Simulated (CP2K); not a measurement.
# CSeCl2 (SMILES ClC(Cl)=[Se]) at PM3

What is the energy difference between two shapes of CSeCl2 at PM3? 

The results are computed with CP2K 2026.2.

6 further runs of the same task are left out: 1 that didn't finish, 5 set aside as unsound or not needed.

## 1. The system as given

CSeCl2 has 4 atoms, charge 0, and is taken as a singlet. As SMILES, `ClC(Cl)=[Se]`. Geometry: a GFN2-xTB relaxation, a rough one for these elements and not checked as a minimum.

Bond lengths: Cl1–C2 1.705 Å, C2–Cl3 1.704 Å, C2–Se4 1.750 Å. Angles: Cl1–C2–Cl3 113.1°, Cl1–C2–Se4 123.4°, Cl3–C2–Se4 123.5°.

## 2. The energy at PM3

Input file molecule.xyz:

```xyz
4

Cl     1.182760    -0.554550     1.067500
C     -0.001630     0.033130    -0.008780
Cl    -1.384710    -0.959610    -0.089180
Se     0.203570     1.481030    -0.969540
```

Input file qs.inp:

```
&GLOBAL
 PROJECT_NAME qs
 RUN_TYPE ENERGY
 PRINT_LEVEL MEDIUM
&END GLOBAL

&FORCE_EVAL
 METHOD Quickstep
 &DFT
  CHARGE 0
  MULTIPLICITY 1
  # Quickstep
  &QS
   METHOD PM3
   EPS_DEFAULT 1.0E-10
   &SE
    &COULOMB
     CUTOFF [angstrom] 50
     RC_RANGE [angstrom] 0
    &END COULOMB
    &EXCHANGE
     CUTOFF [angstrom] 50
     RC_RANGE [angstrom] 0
    &END EXCHANGE
   &END SE
  &END QS
  # no periodic images
  &POISSON
   PERIODIC NONE
   POISSON_SOLVER ANALYTIC
  &END POISSON
  # SCF settings
  &SCF
   SCF_GUESS ATOMIC
   EPS_SCF 1.0E-07
   MAX_SCF 150
   ADDED_MOS 8
   &DIAGONALIZATION
    ALGORITHM STANDARD
   &END DIAGONALIZATION
   &MIXING
    METHOD DIRECT_P_MIXING
    ALPHA 0.4
   &END MIXING
  &END SCF
  # extra output
  &PRINT
   &MOMENTS
    PERIODIC F
    REFERENCE COM
    MAX_MOMENT 1
   &END MOMENTS
   &MO ON
    ENERGIES T
    OCCUPATION_NUMBERS T
    NDIGITS 6
    &EACH
     QS_SCF 0
    &END EACH
    ADD_LAST NUMERIC
   &END MO
   &HIRSHFELD OFF
   &END HIRSHFELD
  &END PRINT
 &END DFT
 &SUBSYS
  &CELL
   ABC [angstrom] 10.6 10.4 10
   PERIODIC NONE
  &END CELL
  &TOPOLOGY
   COORD_FILE_NAME molecule.xyz
   COORD_FILE_FORMAT XYZ
   &CENTER_COORDINATES
   &END CENTER_COORDINATES
  &END TOPOLOGY
 &END SUBSYS
&END FORCE_EVAL
```

Command:

```bash
$ OMP_NUM_THREADS=1 cp2k.psmp qs.inp > qs.out
```

Standard output:

```text
CP2K| version string:                                       CP2K version 2026.2
[...]
 GLOBAL| Method name                                                        CP2K
[...]
 GLOBAL| Run type                                                         ENERGY
[...]
 *** WARNING in qs_environment.F:2210 :: More added MOs requested than     ***
 *** available. The full set of unoccupied MOs will be used. Use           ***
 *** 'ADDED_MOS -1' to always use all available MOs and to get rid of this ***
[...]
                             - Atoms:                                          4
[...]
                             - Spherical basis functions:                     16
[...]
 Number of electrons:                                                         24
[...]
     1 P_Mix/Diag. 0.40E+00    0.0     0.54157963       -31.8116590881 -3.18E+01
[...]
    22 DIIS/Diag.  0.34E-07    0.0     0.00000005       -34.7422959069 -4.26E-14
  *** SCF run converged in    22 steps ***
  Core-core repulsion energy [eV]:                           1154.97495642450849
  Core Hamiltonian energy [eV]:                             -1435.73592128454470
  Two-electron integral energy [eV]:                        -1329.24997024310005
  Electronic energy [eV]:                                   -2100.36090640609473
  Total energy [eV]:                                         -945.38594998158624
  Atomic reference energy [eV]:                               946.67403692457333
  Heat of formation [kcal/mol]:                                29.70399291384062
[...]
 SE_DIPOLE| Moment [Debye]          0.31097758       2.30573399      -1.48996604
 SE_DIPOLE| Derivative [a.u.]       0.00000000       0.00000000       0.00000000
 ENERGY| Total FORCE_EVAL ( QS ) energy [hartree]            -34.742295906931815
[...]
```

It took 0.29 s on 1 thread of Arm Neoverse V1, shared host.

## 3. The distorted shape

Input file molecule.xyz:

```xyz
4

Cl     1.125854    -0.642995     1.065507
C      0.017317     0.022468    -0.078338
Cl    -1.402201    -1.032593    -0.017701
Se     0.156100     1.507480    -0.993304
```

Input file mol.inp:

```
&GLOBAL
  PROJECT mol
  RUN_TYPE ENERGY
  PRINT_LEVEL MEDIUM
&END GLOBAL

&FORCE_EVAL
  METHOD QS
  &DFT
    &QS
      METHOD PM3
      EPS_DEFAULT 1.0E-10
      &SE
        &COULOMB
          CUTOFF [angstrom] 50
          RC_RANGE [angstrom] 0
        &END COULOMB
        &EXCHANGE
          CUTOFF [angstrom] 50
          RC_RANGE [angstrom] 0
        &END EXCHANGE
      &END SE
    &END QS
    # no periodic images
    &POISSON
      PERIODIC NONE
      POISSON_SOLVER ANALYTIC
    &END POISSON
    # self-consistent field
    &SCF
      SCF_GUESS ATOMIC
      EPS_SCF 1.0E-07
      MAX_SCF 150
      ADDED_MOS 8
      &DIAGONALIZATION
        ALGORITHM STANDARD
      &END DIAGONALIZATION
      &MIXING
        METHOD DIRECT_P_MIXING
        ALPHA 0.4
      &END MIXING
    &END SCF
    # extra output
    &PRINT
      &MOMENTS
        PERIODIC F
        REFERENCE COM
        MAX_MOMENT 1
      &END MOMENTS
      &MO ON
        ENERGIES T
        OCCUPATION_NUMBERS T
        NDIGITS 6
        &EACH
          QS_SCF 0
        &END EACH
        ADD_LAST NUMERIC
      &END MO
      &HIRSHFELD OFF
      &END HIRSHFELD
    &END PRINT
  &END DFT
  # atoms, cell and kinds
  &SUBSYS
    # vacuum box
    &CELL
      ABC 10.5 10.5 10.1
      PERIODIC NONE
    &END CELL
    &TOPOLOGY
      COORD_FILE_NAME molecule.xyz
      COORD_FILE_FORMAT XYZ
      &CENTER_COORDINATES
      &END CENTER_COORDINATES
    &END TOPOLOGY
  &END SUBSYS
&END FORCE_EVAL
```

Command:

```bash
$ OMP_NUM_THREADS=1 cp2k.psmp -i mol.inp -o mol.out
```

Standard output:

```text
CP2K| version string:                                       CP2K version 2026.2
[...]
 GLOBAL| Method name                                                        CP2K
[...]
 GLOBAL| Run type                                                         ENERGY
[...]
 *** WARNING in qs_environment.F:2210 :: More added MOs requested than     ***
 *** available. The full set of unoccupied MOs will be used. Use           ***
 *** 'ADDED_MOS -1' to always use all available MOs and to get rid of this ***
[...]
                             - Atoms:                                          4
[...]
                             - Spherical basis functions:                     16
[...]
 Number of electrons:                                                         24
[...]
     1 P_Mix/Diag. 0.40E+00    0.0     0.58379481       -31.8485783471 -3.18E+01
[...]
    27 DIIS/Diag.  0.53E-07    0.0     0.00000005       -34.7337864329 -2.84E-14
  *** SCF run converged in    27 steps ***
  Core-core repulsion energy [eV]:                           1143.30189077473528
  Core Hamiltonian energy [eV]:                             -1435.68860413571269
  Two-electron integral energy [eV]:                        -1305.53536411137770
  Electronic energy [eV]:                                   -2088.45628619140143
  Total energy [eV]:                                         -945.15439541666626
  Atomic reference energy [eV]:                               946.67403692457333
  Heat of formation [kcal/mol]:                                35.04376845694186
[...]
 SE_DIPOLE| Moment [Debye]          0.05334800       1.84708168      -1.32545703
 SE_DIPOLE| Derivative [a.u.]       0.00000000       0.00000000       0.00000000
 ENERGY| Total FORCE_EVAL ( QS ) energy [hartree]            -34.733786432877110
[...]
```

Run time: 0.28 s. Hardware: 1 thread of Arm Neoverse V1, shared host.

## 4. Summary of results

At PM3:

| quantity | value |
| --- | --- |
| first shape: total energy | -34.74230 Eh |
| first shape: dipole moment | 2.76 D |
| first shape: HOMO energy | -9.33 eV |
| first shape: LUMO energy | -2.56 eV |
| first shape: HOMO–LUMO gap | 6.78 eV |
| first shape: heat of formation | 29.7 kcal/mol |
| distorted shape: total energy | -34.73379 Eh |
| distorted shape: dipole moment | 2.27 D |
| distorted shape: HOMO energy | -9.46 eV |
| distorted shape: LUMO energy | -2.61 eV |
| distorted shape: HOMO–LUMO gap | 6.85 eV |
| distorted shape: heat of formation | 35.0 kcal/mol |
| energy change with the atoms displaced | 0.232 eV |

What this shows: With the atoms displaced the energy rises by 0.23 eV (22.3 kJ/mol). The first shape isn't relaxed at this level, so the change isn't measured from a minimum.
